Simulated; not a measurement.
# MgSnO3: the cost of one run

Program: an electronic-structure code. Level of theory: DFT PBE, scalar-relativistic, plane waves, PAW. These are calculated values, not measurements.

1 further run of the same task is left out (it didn't finish).

**1. The starting structure**

Symmetry: Amm2, No. 38, orthorhombic system. Conventional cell: a = 3.126 Å, b = 5.868 Å, c = 9.303 Å, α = 90.00°, β = 90.00°, γ = 90.00°. Mg (site symmetry mm2) is surrounded by 4 O at 1.92 to 1.98 Å. Sn (site symmetry mm2) has 5 O at 1.97 to 2.08 Å as nearest neighbours. Around O (site symmetry m) lie 1 Mg at 1.98 Å and 2 Sn at 2.08 Å. O (site symmetry mm2) has 2 Mg at 1.92 Å and 1 Sn at 1.97 Å as nearest neighbours.

Coordinates:

```xyz
5
Lattice="3.1257 0.0000 0.0000 0.0000 2.9338 4.6516 0.0000 -2.9338 4.6516" Properties=species:S:1:pos:R:3 pbc="T T T"
Mg    1.5628    0.0000    4.4631
Sn    0.0000    0.0000    7.5559
O     1.5628    1.6222    3.3246
O     1.5628   -1.6222    3.3246
O     0.0000    0.0000    5.5856
```

The cell was relaxed beforehand at this level, from a database cell with other species swapped in; it needn't be the stable form of this composition. At a tolerance of 0.02 Å it has space group Amm2 (No. 38); it has 17.06 Å³/atom, an uncorrected energy of -1.93 eV/atom over the elements.

**2. Electronic structure at the relaxed geometry**

Contents of input.yaml:

```yaml
crystal:
  lattice:
    - [3.1256788175, 0.0, 0.0]
    - [0.0, 2.9338454844, 4.6516499269]
    - [0.0, -2.9338454844, 4.6516499269]
  atoms:
    - { symbol: Mg, position: [0.5, 0.479730166, 0.479730166] }
    - { symbol: Sn, position: [0.0, 0.8121705295, 0.8121705295] }
    - { symbol: O, position: [0.5, 0.6338137266, 0.0808948019] }
    - { symbol: O, position: [0.5, 0.0808948019, 0.6338137266] }
    - { symbol: O, position: [0.0, 0.6003907859, 0.6003907859] }
basis:
  ecutwfc: 420
kpoints:
  mp_grid: { grid: [10, 6, 6] }
  band_path:
    path:
      - [[0.0, 0.0, 0.0], [0.0, 0.5, 0.5], [0.0, 0.650551, 0.349449]]
      - [[0.0, 0.349449, -0.349449], [0.0, 0.0, 0.0], [0.5, 0.0, 0.0], [0.5, 0.349449, -0.349449]]
      - [[0.5, 0.650551, 0.349449], [0.5, 0.5, 0.5], [0.0, 0.5, 0.5]]
      - [[0.0, 0.0, 0.0], [0.0, 0.5, 0.0], [0.5, 0.5, 0.0], [0.5, 0.0, 0.0], [0.5, 0.5, 0.5]]
    npoints: 14
hamiltonian:
  xc: pbe
scf:
  occupations: { method: gaussian, width: 0.02 }
  n_extra_bands: 12
output:
  forces: true
  stress: true
  eigenvalues: true
  populations: true
  dos: { projected: true, de: 0.02, nscf_kmesh: { grid: [15, 9, 9] } }
  bader: true
```

Command:

```console
> dft run input.yaml --threads 1 --pin off --max-ram 2560MiB --backend cpu --events-out ev --progress --plain --runs-dir out
```

What time and memory should one allow on 1 thread of Arm Neoverse V2, shared host?

About 2.1 min, with a peak of 0.57 GiB.
